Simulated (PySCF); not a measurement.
# C6H8NP: runs on many settings

Aim: see how C6H8NP (`CPc1ccncc1`) answers to the choice of functional, basis, grid and SCF options, and what happens with inputs that are wrong on purpose.

The runs use PySCF 2.14.0, with density-fitted response routines of our own; the level of theory stands in each step. All values are computed, except where a source is named. Atoms are numbered from 0 throughout.

## (1) Starting geometry

16 atoms, charge 0, multiplicity 1; geometry from: GFN2-xTB.

Bonds of the start (Å): C0–P1 1.85, P1–C2 1.83, C2–C3 1.39, C3–C4 1.39, C4–N5 1.32, N5–C6 1.32, C6–C7 1.38, C7–C2 1.39, C0–H8 1.09, C0–H9 1.09, C0–H10 1.09, P1–H11 1.40, C3–H12 1.08, C4–H13 1.08, C6–H14 1.08, C7–H15 1.08.

## (2) Nuclear shieldings: PBE0/pcSseg-1

Job settings and geometry (Å):

```
{"job": {"kind": "nmr", "xc": "PBE0", "basis": "pcSseg-1"}, "charge": 0, "multiplicity": 1}
C      2.587657    -0.248909     0.104989
P      1.526110     0.644363    -1.125874
C     -0.116774     0.235478    -0.429839
C     -1.023874     1.224049    -0.061113
C     -2.268828     0.840808     0.409661
N     -2.650145    -0.419669     0.524076
C     -1.794258    -1.359913     0.160854
C     -0.526798    -1.091271    -0.327153
H      2.604651    -1.310953    -0.134022
H      3.601685     0.137156     0.020545
H      2.224792    -0.109458     1.121502
H      1.603700     1.892872    -0.495537
H     -0.759205     2.269054    -0.138169
H     -3.000126     1.578781     0.714092
H     -2.147814    -2.377721     0.266219
H      0.131627    -1.895725    -0.621641
```

With the program's defaults for keys left out, this is: GIAO PBE0/pcSseg-1 NMR shielding, non-relativistic, gas phase.

Launch:

```sh
OMP_NUM_THREADS=1 python probes_run.py task.json out
```

One launch serves the whole session: the jobs run in the order shown.

The program printed:

```text
coarse grid: 14168 points
cycle   1  E = -628.9391556450  dE =  1.261e+00  |g| = 3.723e-01  |ddm| = 3.857e+00
cycle   2  E = -628.9324740956  dE =  6.682e-03  |g| = 4.250e-01  |ddm| = 8.815e-01
cycle   3  E = -628.9750993361  dE = -4.263e-02  |g| = 7.301e-02  |ddm| = 4.621e-01
cycle   4  E = -628.9758689980  dE = -7.697e-04  |g| = 4.116e-02  |ddm| = 8.920e-02
cycle   5  E = -628.9762593904  dE = -3.904e-04  |g| = 1.025e-02  |ddm| = 5.235e-02
cycle   6  E = -628.9762851514  dE = -2.576e-05  |g| = 3.776e-03  |ddm| = 1.393e-02
cycle   7  E = -628.9762885332  dE = -3.382e-06  |g| = 7.888e-04  |ddm| = 3.671e-03
final grid: 133144 points
cycle   8  E = -629.0224357188  dE = -3.077e-05  |g| = 8.115e-03  |ddm| = 4.187e-02
cycle   9  E = -629.0224293605  dE =  6.358e-06  |g| = 9.614e-03  |ddm| = 1.762e-02
cycle  10  E = -629.0224527742  dE = -2.341e-05  |g| = 9.885e-04  |ddm| = 9.845e-03
cycle  11  E = -629.0224529755  dE = -2.014e-07  |g| = 4.215e-04  |ddm| = 1.321e-03
cycle  12  E = -629.0224530168  dE = -4.125e-08  |g| = 8.700e-05  |ddm| = 4.869e-04
cycle  13  E = -629.0224530184  dE = -1.624e-09  |g| = 3.611e-05  |ddm| = 1.103e-04
cycle  14  E = -629.0224530187  dE = -3.342e-10  |g| = 8.787e-06  |ddm| = 4.412e-05
converged SCF energy = -629.0224530187

GIAO shielding tensors (ppm)
atom      isotropic    diamagn.    paramagn.     s11        s22        s33       span
  0 C      176.292     252.845     -76.554    158.774    182.712    187.389     28.614
  1 P      400.661     966.945    -566.284    341.521    361.575    498.889    157.368
  2 C       27.696     266.053    -238.356    -62.339    -34.669    180.097    242.436
  3 C       56.323     255.672    -199.349    -54.482     61.686    161.765    216.247
  4 C       32.145     250.931    -218.786    -75.543     26.341    145.637    221.179
  5 N      -87.571     331.475    -419.046   -404.603   -168.125    310.014    714.617
  6 C       31.770     251.066    -219.296    -78.079     26.901    146.488    224.567
  7 C       56.965     256.560    -199.595    -58.515     54.371    175.040    233.555
  8 H       30.242      31.120      -0.878     25.654     28.452     36.621     10.967
  9 H       30.446      28.565       1.881     25.534     27.237     38.568     13.034
 10 H       29.993      32.083      -2.090     25.515     29.002     35.461      9.946
 11 H       27.498      31.200      -3.702     22.388     27.381     32.726     10.338
 12 H       24.225      33.593      -9.367     20.893     22.269     29.515      8.622
 13 H       22.939      28.973      -6.034     18.956     22.755     27.105      8.149
 14 H       22.848      29.505      -6.657     18.879     22.476     27.188      8.309
 15 H       24.423      34.144      -9.721     20.956     21.823     30.490      9.534
```

Wall time 93 s (1 thread, shared host).

Shifts follow as δ = σ(reference) − σ, with reference shieldings (ppm) from runs at the same level and on the same kind of geometry: 1H TMS 31.72, 13C TMS 186.9, 15N NH3 267.7, 31P H3PO4 318.4. The references are single molecules in the gas phase, so shifts against H2O, NH3, PH3, H3PO4 or CFCl3 are not on the usual liquid scales and can be off by tens of ppm. Atoms listed in one row are averaged.

```
      atoms                                         environment  σ (ppm)  δ (ppm)  δ scaled to CDCl3
         C2                         substituted aromatic carbon     27.7    159.2              153.5
     C4, C6                 aromatic CH next to a ring nitrogen     32.0    155.0              149.3
     C3, C7                                         aromatic CH     56.6    130.3              125.2
         C0                           methyl carbon bonded to P    176.3     10.6                8.5
   H13, H14  hydrogen on an aromatic CH next to a ring nitrogen    22.89     8.82               8.42
   H12, H15                          hydrogen on an aromatic CH    24.32     7.39               7.08
        H11              hydrogen on a phosphorus bonded to 2 C    27.50     4.22                  –
H8, H9, H10             hydrogen on a methyl carbon bonded to P    30.23     1.49               1.51
         P1                         phosphorus bonded to 2 C, H    400.7    -82.3                  –
         N5                         pyridine-type ring nitrogen    -87.6    355.3                  –
```

The scaled column applies a straight-line fit of computed shieldings to shifts measured in CDCl3 (root-mean-square error 0.16 ppm for H, 1.9 ppm for C).

The run also stored atomic charges by several schemes (e):

```
 atoms  Mulliken    IAO  Hirshfeld  ESP fit
    C0     -0.51  -0.60      -0.16    -0.14
    P1      0.35   0.37       0.12    -0.35
    C2     -0.37  -0.16      -0.04     0.70
C3, C7     -0.13  -0.19      -0.06    -0.74
C4, C6      0.17  -0.01       0.02     0.57
    N5     -0.42  -0.28      -0.17    -0.73
```

Mayer bond orders: C0–P1 1.00, P1–C2 0.95, C2–C3 1.39, C3–C4 1.40, C4–N5 1.48, N5–C6 1.48, C6–C7 1.42, C7–C2 1.38.

Ring of atoms C2, C3, C4, N5, C6, C7: NICS(0) -6.7, NICS(1) -10.8, NICS(1)zz -26.9 ppm (means of both faces).

The fields below are evaluated on a grid from the run's orbitals.

Frontier orbitals at PBE0/pcSseg-1, with the share of their density that lies nearest to each atom:

```
orbital  energy (eV)                                  lies on
   HOMO        -7.01  P1 48 %; N5 13 %; C2, C3 about 7 % each
   LUMO        -0.96  C2 27 %; N5 21 %; C4, C7 about 9 % each
```

ELF in a plane through or near 9 of the atoms.

Values, 10 rows by 14 columns:
```
0.00 0.00 0.00 0.00 0.00 0.00 0.00 0.00 0.00 0.00 0.00 0.00 0.00 0.00
0.00 0.00 0.00 0.00 0.00 0.00 0.00 0.00 0.00 0.03 0.00 0.00 0.00 0.00
0.00 0.00 0.00 0.01 0.04 0.00 0.39 0.12 0.17 1.00 0.94 0.00 0.00 0.00
0.00 0.00 0.01 0.90 1.00 0.20 0.80 0.74 0.61 0.84 0.10 0.06 0.00 0.00
0.00 0.00 0.24 0.53 0.93 0.35 0.18 0.70 0.71 0.88 0.81 0.88 0.02 0.00
0.00 0.01 0.99 0.99 0.54 0.71 0.68 0.45 0.23 0.69 0.70 0.24 0.00 0.00
0.00 0.00 0.14 0.10 0.15 0.86 0.11 0.51 0.23 0.61 0.98 0.83 0.00 0.00
0.00 0.00 0.00 0.00 0.78 1.00 0.09 0.97 0.99 0.02 0.85 0.65 0.00 0.00
0.00 0.00 0.00 0.00 0.02 0.16 0.00 0.30 0.64 0.00 0.00 0.00 0.00 0.00
0.00 0.00 0.00 0.00 0.00 0.00 0.00 0.00 0.00 0.00 0.00 0.00 0.00 0.00
```
The map spans 12.4 Å across and 10.0 Å up, centred on the molecule. Atoms in the plane (x, y in Å): C0 (-2.6, 0.2), C3 (1.0, -1.2), C4 (2.3, -0.8), N5 (2.7, 0.5), C6 (1.8, 1.4), H8 (-2.6, 1.3), H9 (-3.6, -0.2), H12 (0.8, -2.3), H14 (2.1, 2.4).

log10 of the density (e/Å³) in the same plane.

Values, 10 rows by 14 columns:
```
-4.0 -4.0 -4.0 -4.0 -4.0 -4.0 -4.0 -4.0 -4.0 -4.0 -4.0 -4.0 -4.0 -4.0
-4.0 -4.0 -4.0 -4.0 -4.0 -4.0 -3.8 -3.7 -3.2 -2.7 -3.1 -4.0 -4.0 -4.0
-4.0 -4.0 -3.8 -2.9 -2.6 -2.8 -1.9 -1.7 -1.4 -0.4 -1.4 -2.9 -4.0 -4.0
-4.0 -4.0 -2.6 -1.3 -0.6 -1.4 -0.9 -0.3 -0.1  0.3 -0.9 -1.9 -3.7 -4.0
-4.0 -3.3 -1.6 -0.5  0.2 -0.7 -0.9  0.1  0.0  0.3  0.3 -0.9 -2.8 -4.0
-4.0 -3.0 -1.0  0.1  0.2 -0.3 -0.3  0.1 -0.4  0.1  0.0 -1.2 -2.9 -4.0
-4.0 -3.7 -2.2 -1.6 -1.1 -0.4 -0.9 -0.3  0.8  0.0  0.0 -1.2 -3.1 -4.0
-4.0 -4.0 -3.8 -2.8 -1.5 -0.7 -1.5 -0.6 -0.2 -1.5 -1.3 -1.9 -3.5 -4.0
-4.0 -4.0 -4.0 -3.7 -2.8 -2.4 -2.6 -2.1 -1.9 -2.8 -3.2 -3.6 -4.0 -4.0
-4.0 -4.0 -4.0 -4.0 -4.0 -4.0 -4.0 -3.9 -3.8 -4.0 -4.0 -4.0 -4.0 -4.0
```
The map spans 12.4 Å across and 10.0 Å up, centred on the molecule. Atoms in the plane (x, y in Å): C0 (-2.6, 0.2), C3 (1.0, -1.2), C4 (2.3, -0.8), N5 (2.7, 0.5), C6 (1.8, 1.4), H8 (-2.6, 1.3), H9 (-3.6, -0.2), H12 (0.8, -2.3), H14 (2.1, 2.4).

On the surface of density 0.002 e/bohr³ the electrostatic potential runs from -1.73 V near N5 to 1.11 V near H15.

## (3) TDDFT and polarisability: PBE0/def2-SVPD

The job, as its differences from that of step 2:

```diff
@@ -1,2 +1,2 @@
-{"job": {"kind": "nmr", "xc": "PBE0", "basis": "pcSseg-1"}, "charge": 0, "multiplicity": 1}
+{"job": {"kind": "uv", "xc": "PBE0", "basis": "def2-SVPD", "nstates": 6, "ntriplets": 2}, "charge": 0, "multiplicity": 1}
 C      2.587657    -0.248909     0.104989
```

Method: TDDFT PBE0/def2-SVPD, vertical, gas phase, core orbitals frozen in the response.

The program printed:

```text
coarse grid: 14168 points
cycle   1  E = -628.6651693652  dE =  1.189e+00  |g| = 3.533e-01  |ddm| = 9.167e+00
cycle   2  E = -628.6567450063  dE =  8.424e-03  |g| = 4.166e-01  |ddm| = 4.470e+00
cycle   3  E = -628.6992518846  dE = -4.251e-02  |g| = 7.090e-02  |ddm| = 2.869e+00
cycle   4  E = -628.6999912881  dE = -7.394e-04  |g| = 4.104e-02  |ddm| = 4.428e-01
cycle   5  E = -628.7003881653  dE = -3.969e-04  |g| = 1.073e-02  |ddm| = 2.488e-01
cycle   6  E = -628.7004179906  dE = -2.983e-05  |g| = 3.677e-03  |ddm| = 4.433e-02
cycle   7  E = -628.7004213010  dE = -3.310e-06  |g| = 6.639e-04  |ddm| = 1.325e-02
final grid: 133144 points
cycle   8  E = -628.7763593593  dE = -3.257e-05  |g| = 7.878e-03  |ddm| = 1.888e-01
cycle   9  E = -628.7763517058  dE =  7.654e-06  |g| = 9.560e-03  |ddm| = 7.480e-02
cycle  10  E = -628.7763761967  dE = -2.449e-05  |g| = 9.912e-04  |ddm| = 3.840e-02
cycle  11  E = -628.7763764018  dE = -2.051e-07  |g| = 4.131e-04  |ddm| = 6.377e-03
cycle  12  E = -628.7763764426  dE = -4.075e-08  |g| = 8.302e-05  |ddm| = 2.404e-03
cycle  13  E = -628.7763764440  dE = -1.439e-09  |g| = 4.100e-05  |ddm| = 3.102e-04
cycle  14  E = -628.7763764445  dE = -4.470e-10  |g| = 8.322e-06  |ddm| = 1.854e-04
converged SCF energy = -628.7763764445

Static polarisability (au): isotropic 100.951, principal 70.226 102.119 130.508

Singlet excitations
state   eV       nm        f      main configurations
  1   4.7023    263.7   0.01643   H-1->L 0.60, H->L 0.38
  2   4.9665    249.6   0.00031   H->L+1 0.49, H-1->L+1 0.48
  3   5.2168    237.7   0.13835   H->L 0.49, H-1->L 0.31
  4   5.2884    234.4   0.03826   H-1->L+1 0.35, H->L+1 0.28, H-2->L 0.20
  5   5.9072    209.9   0.03883   H-2->L 0.55, H->L+1 0.17, H-3->L+1 0.14
  6   6.3394    195.6   0.04630   H->L+2 0.88

Triplet excitations (Tamm-Dancoff, eV): 3.9934 4.1206
```

Wall time 1.9 min (1 thread, shared host).

Frontier orbitals and where they lie:

```
orbital     eV                       atoms
 HOMO−3  -8.79   C2 25 %, N5 19 %, P1 14 %
 HOMO−2  -7.77   C7 21 %, C4 20 %, C3 20 %
 HOMO−1  -7.42    N5 52 %, C6 10 %, C4 9 %
   HOMO  -6.99   P1 46 %, N5 11 %, C2 10 %
   LUMO  -1.01   C2 23 %, N5 20 %, C7 11 %
 LUMO+1  -0.65   C6 19 %, C3 17 %, C7 16 %
 LUMO+2   0.38  P1 23 %, C0 20 %, H11 12 %
```

With each of the 6 states as a Gaussian band of 0.4 eV half-width at 1/e, the curve within the window shown has maxima at 237 nm (ε 7,300), 203 nm (ε 2,600) L/(mol cm). Beyond the last state computed it falls off for lack of states. The curve at chosen wavelengths:

```
 nm  ε (L/mol/cm)
187          1123
192          1919
196          2382
201          2616
205          2611
210          2580
215          2823
219          3412
224          4663
228          5836
233          6985
238          7316
242          6918
247          5825
251          4746
256          3451
261          2404
265          1774
270          1209
274           890
279           605
284           406
288           290
293           186
297           127
302            77
```

Leading natural transition orbitals of singlet state 3: the hole lies on P1 47 %; N5 14 %; C3 8 %; the particle on C2 23 %; N5 17 %; C4, C7 about 15 % each.

Leading natural transition orbitals of singlet state 1: the hole lies on N5 56 %; P1 7 %; the particle on C2 26 %; N5 23 %; C4 11 %.

Further results of this job:

```
           property  computed
  dipole moment (D)      2.34
polarisability (Å³)     14.96
 HOMO–LUMO gap (eV)      5.99
      −ε(HOMO) (eV)      6.99
```

[end of part 1 of 2]
